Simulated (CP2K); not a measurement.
**C2H7BClS− (SMILES CS[BH-](C)Cl) at GFN2-xTB**

What is the vertical ionisation energy of C2H7BClS− at GFN2-xTB? 

Program for the calculation: CP2K 2026.2.

2 further runs of the same task are left out: 1 that didn't finish, 1 set aside as unsound or not needed.

## 1. The molecule

The species is C2H7BClS− (12 atoms), meant as a singlet with charge -1. As SMILES, `CS[BH-](C)Cl`. The coordinates come from a GFN2-xTB relaxation. This is one conformer, not always the lowest.

Bond lengths: C1–S2 1.818 Å, S2–B3 1.962 Å, B3–C4 1.624 Å, B3–Cl5 1.865 Å, C1–H6 1.088 Å, C1–H7 1.088 Å, C1–H8 1.086 Å, B3–H9 1.200 Å, C4–H10 1.092 Å, C4–H11 1.093 Å, C4–H12 1.091 Å. Some angles: C1–S2–B3 98.0°, S2–B3–C4 110.1°, S2–B3–Cl5 108.3°, C4–B3–Cl5 108.9°, S2–C1–H6 109.5°, S2–C1–H7 109.8°, S2–C1–H8 107.9°, S2–B3–H9 106.8°, C4–B3–H9 114.9°, Cl5–B3–H9 107.6°.

## 2. Energy and gradient at GFN2-xTB

run.inp

```
&GLOBAL
   PROJECT_NAME run
   RUN_TYPE ENERGY_FORCE
   PRINT_LEVEL MEDIUM
&END
&FORCE_EVAL
   METHOD QUICKSTEP
   &DFT
      CHARGE -1
      MULTIPLICITY 1
      &QS
         METHOD XTB
         EPS_DEFAULT 1.0E-10
         &XTB
            GFN_TYPE TBLITE
            &TBLITE
               METHOD GFN2
            &END
            CHECK_ATOMIC_CHARGES F
         &END
      &END
      ! isolated system
      &POISSON
         PERIODIC NONE
         POISSON_SOLVER ANALYTIC
      &END
      ! SCF settings
      &SCF
         SCF_GUESS ATOMIC
         EPS_SCF 1.0E-07
         MAX_SCF 150
         ADDED_MOS 4
         &DIAGONALIZATION
            ALGORITHM STANDARD
         &END
         &MIXING
            METHOD DIRECT_P_MIXING
            ALPHA 0.4
         &END
      &END
      ! extra output
      &PRINT
         &MOMENTS
            PERIODIC F
            REFERENCE COM
            MAX_MOMENT 1
         &END
         &MO ON
            ENERGIES T
            OCCUPATION_NUMBERS T
            NDIGITS 6
            &EACH
               QS_SCF 0
            &END
            ADD_LAST NUMERIC
         &END
         &HIRSHFELD OFF
         &END
      &END
   &END
   ! structure
   &SUBSYS
      ! box in angstrom
      &CELL
         ABC [angstrom] 12 11.4 11.8
         PERIODIC NONE
      &END
      &COORD
         SCALED T
         C    0.38728458   0.59470088   0.59309449
         S    0.52559708   0.64623070   0.55457839
         B    0.55284375   0.53828684   0.42813093
         C    0.59165792   0.41107895   0.47586398
         Cl   0.66673208   0.60027544   0.33878432
         H    0.33239958   0.60081404   0.51989195
         H    0.39181708   0.50399211   0.62150297
         H    0.35659792   0.65007368   0.66121568
         H    0.46951125   0.53709912   0.37193347
         H    0.60792708   0.34992632   0.40659873
         H    0.52752708   0.37149211   0.52936059
         H    0.66760042   0.41697719   0.52631398
      &END
   &END
   &PRINT
      &FORCES ON
      &END
   &END
&END
```

Run with:

```bash
OMP_NUM_THREADS=1 cp2k.psmp -i run.inp -o run.out
```

Output:

```text
CP2K| version string:                                       CP2K version 2026.2
[...]
 GLOBAL| Method name                                                        CP2K
[...]
 GLOBAL| Run type                                                   ENERGY_FORCE
[...]
                             - Atoms:                                         12
[...]
                             - Spherical basis functions:                     37
[...]
 Number of electrons:                                                         32
[...]
  *** SCF run converged in    19 steps ***
[...]
  Fermi energy:                                                -0.04650638502806
[...]
 TB_DIPOLE| Moment [Debye]         -1.76342911      -0.57827156       1.66890780
 TB_DIPOLE| Derivative [a.u.]       0.00000000       0.00000000       0.00000000
[...]
 ENERGY| Total FORCE_EVAL ( QS ) energy [hartree]            -17.165628600957245
 FORCES| Atomic forces [hartree/bohr]
 FORCES|   Atom     x               y               z               |f|
 FORCES|      1  4.41731002E-05 -1.02516320E-04 -1.48142838E-04   1.85491668E-04
 FORCES|      2 -4.11130673E-05  6.17823639E-05 -5.13891820E-06   7.43892013E-05
 FORCES|      3  2.03377794E-04 -3.49618980E-06 -1.46593810E-04   2.50727931E-04
 FORCES|      4 -1.17379221E-06  5.60107884E-05 -2.30070692E-05   6.05632846E-05
 FORCES|      5 -1.17861160E-04 -7.90540289E-05  1.47754773E-04   2.04871339E-04
 FORCES|      6  4.31315835E-05 -6.00806636E-05  8.22998848E-05   1.10649404E-04
 FORCES|      7 -4.40743085E-05  5.24311777E-05 -2.47153704E-05   7.28177354E-05
 FORCES|      8 -3.21449716E-05  1.02309782E-04  1.20054964E-04   1.60977592E-04
 FORCES|      9 -3.94959240E-05 -3.49996676E-06  3.54027336E-05   5.31557271E-05
 FORCES|     10  2.15107023E-05 -1.35373358E-05 -2.94234506E-05   3.88807049E-05
 FORCES|     11 -2.08020246E-06 -6.18910376E-06 -9.83715690E-06   1.18068583E-05
 FORCES|     12 -3.42497534E-05 -4.16050360E-06  1.34625775E-06   3.45277831E-05
 FORCES| Sum    -1.30985175E-16  1.10490366E-16 -3.64054761E-17
[...]
```

Run time: 0.91 s. Hardware: 1 thread of Intel Xeon 6975P-C (Granite Rapids), shared host; peak memory 0.19 GiB.

## 3. Doublet neutral C2H7BClS at the same level

qs.inp

```
&GLOBAL
    PROJECT_NAME qs
    RUN_TYPE ENERGY_FORCE
    PRINT_LEVEL MEDIUM
&END
&FORCE_EVAL
    METHOD Quickstep
    &DFT
        MULTIPLICITY 2
        UKS T
        &QS
            METHOD XTB
            EPS_DEFAULT 1.0E-10
            &XTB
                GFN_TYPE TBLITE
                &TBLITE
                    METHOD GFN2
                &END
                CHECK_ATOMIC_CHARGES F
            &END
        &END
        &POISSON
            PERIODIC NONE
            POISSON_SOLVER ANALYTIC
        &END
        &SCF
            SCF_GUESS ATOMIC
            EPS_SCF 1.0E-07
            MAX_SCF 150
            ADDED_MOS 4
            &DIAGONALIZATION
                ALGORITHM STANDARD
            &END
            &MIXING
                METHOD DIRECT_P_MIXING
                ALPHA 0.4
            &END
            &SMEAR ON
                METHOD FERMI_DIRAC
                ELECTRONIC_TEMPERATURE [K] 300
            &END
        &END
        &PRINT
            &MOMENTS
                PERIODIC F
                REFERENCE COM
                MAX_MOMENT 1
            &END
            &MO ON
                ENERGIES T
                OCCUPATION_NUMBERS T
                NDIGITS 6
                &EACH
                    QS_SCF 0
                &END
                ADD_LAST NUMERIC
            &END
            &HIRSHFELD OFF
            &END
        &END
    &END
    &SUBSYS
        &CELL
            ABC 12 11.4 11.8
            PERIODIC NONE
        &END
        &COORD
            SCALED T
            C    0.38728458   0.59470088   0.59309449
            S    0.52559708   0.64623070   0.55457839
            B    0.55284375   0.53828684   0.42813093
            C    0.59165792   0.41107895   0.47586398
            Cl   0.66673208   0.60027544   0.33878432
            H    0.33239958   0.60081404   0.51989195
            H    0.39181708   0.50399211   0.62150297
            H    0.35659792   0.65007368   0.66121568
            H    0.46951125   0.53709912   0.37193347
            H    0.60792708   0.34992632   0.40659873
            H    0.52752708   0.37149211   0.52936059
            H    0.66760042   0.41697719   0.52631398
        &END
    &END
    &PRINT
        &FORCES ON
        &END
    &END
&END
```

Run with:

```bash
OMP_NUM_THREADS=1 cp2k.psmp qs.inp > qs.out
```

Output:

```text
CP2K| version string:                                       CP2K version 2026.2
[...]
 GLOBAL| Method name                                                        CP2K
[...]
 GLOBAL| Run type                                                   ENERGY_FORCE
[...]
                             - Atoms:                                         12
[...]
                             - Spherical basis functions:                     37
[...]
 Number of electrons:                                                         16
[...]
  *** SCF run converged in    24 steps ***
[...]
  Fermi energy:                                                -0.38798307196157
[...]
 TB_DIPOLE| Moment [Debye]         -3.08586387      -0.73827183       2.69969189
 TB_DIPOLE| Derivative [a.u.]       0.00000000       0.00000000       0.00000000
[...]
 ENERGY| Total FORCE_EVAL ( QS ) energy [hartree]            -16.879313447055299
 FORCES| Atomic forces [hartree/bohr]
 FORCES|   Atom     x               y               z               |f|
 FORCES|      1 -1.19021322E-03  1.30975261E-03  1.62782772E-03   2.40455453E-03
 FORCES|      2 -2.85338845E-03 -8.79131393E-03 -7.90073106E-03   1.21593823E-02
 FORCES|      3  3.40520535E-03  9.94088281E-03 -5.88230653E-03   1.20423463E-02
 FORCES|      4 -9.44375431E-04 -7.16873584E-03  4.08165391E-03   8.30316308E-03
 FORCES|      5 -4.80068096E-03 -2.13169390E-03  4.92935569E-03   7.20341614E-03
 FORCES|      6  1.83380406E-03  1.49594908E-04  1.89225837E-03   2.63929114E-03
 FORCES|      7  1.01831881E-03  1.62043616E-03 -9.13137157E-04   2.12052022E-03
 FORCES|      8  2.90912549E-04 -6.02354838E-04 -5.79469949E-04   8.85012363E-04
 FORCES|      9  4.75572575E-03 -1.16883281E-03  5.19366171E-03   7.13843257E-03
 FORCES|     10 -1.05282690E-03  3.84067372E-03  1.20957673E-03   4.16200613E-03
 FORCES|     11  1.01049002E-03  1.46383626E-03 -1.78514824E-03   2.52005177E-03
 FORCES|     12 -1.47297156E-03  1.53775485E-03 -1.87354121E-03   2.83628135E-03
 FORCES| Sum     1.73472348E-18  2.13804668E-16 -1.68268177E-16
[...]
```

It took 0.95 s on 1 thread of Intel Xeon 6975P-C (Granite Rapids), shared host; peak memory 0.19 GiB.

## 4. What came out

At GFN2-xTB:

| quantity | value |
| --- | --- |
| singlet C2H7BClS−: total energy | -17.16563 Eh |
| singlet C2H7BClS−: HOMO energy | -4.88 eV |
| singlet C2H7BClS−: LUMO energy | -0.39 eV |
| singlet C2H7BClS−: HOMO–LUMO gap | 4.50 eV |
| singlet C2H7BClS−: largest force on an atom | 0.013 eV/Å |
| doublet neutral C2H7BClS: total energy | -16.87931 Eh |
| doublet neutral C2H7BClS: dipole moment (from atomic charges alone) | 4.17 D |
| doublet neutral C2H7BClS: HOMO energy (highest over α and β) | -10.68 eV |
| doublet neutral C2H7BClS: LUMO energy (lowest over α and β) | -10.44 eV |
| doublet neutral C2H7BClS: largest force on an atom | 0.625 eV/Å |
| vertical detachment energy (to the doublet neutral) | 7.791 eV |

In words: Removing an electron at fixed nuclei costs 7.79 eV (752 kJ/mol). No empirical shift is applied, and without it xTB methods put this difference several eV too high. The dipole (doublet neutral C2H7BClS) comes from point charges on the atoms alone, without atomic dipoles, so it is partial.
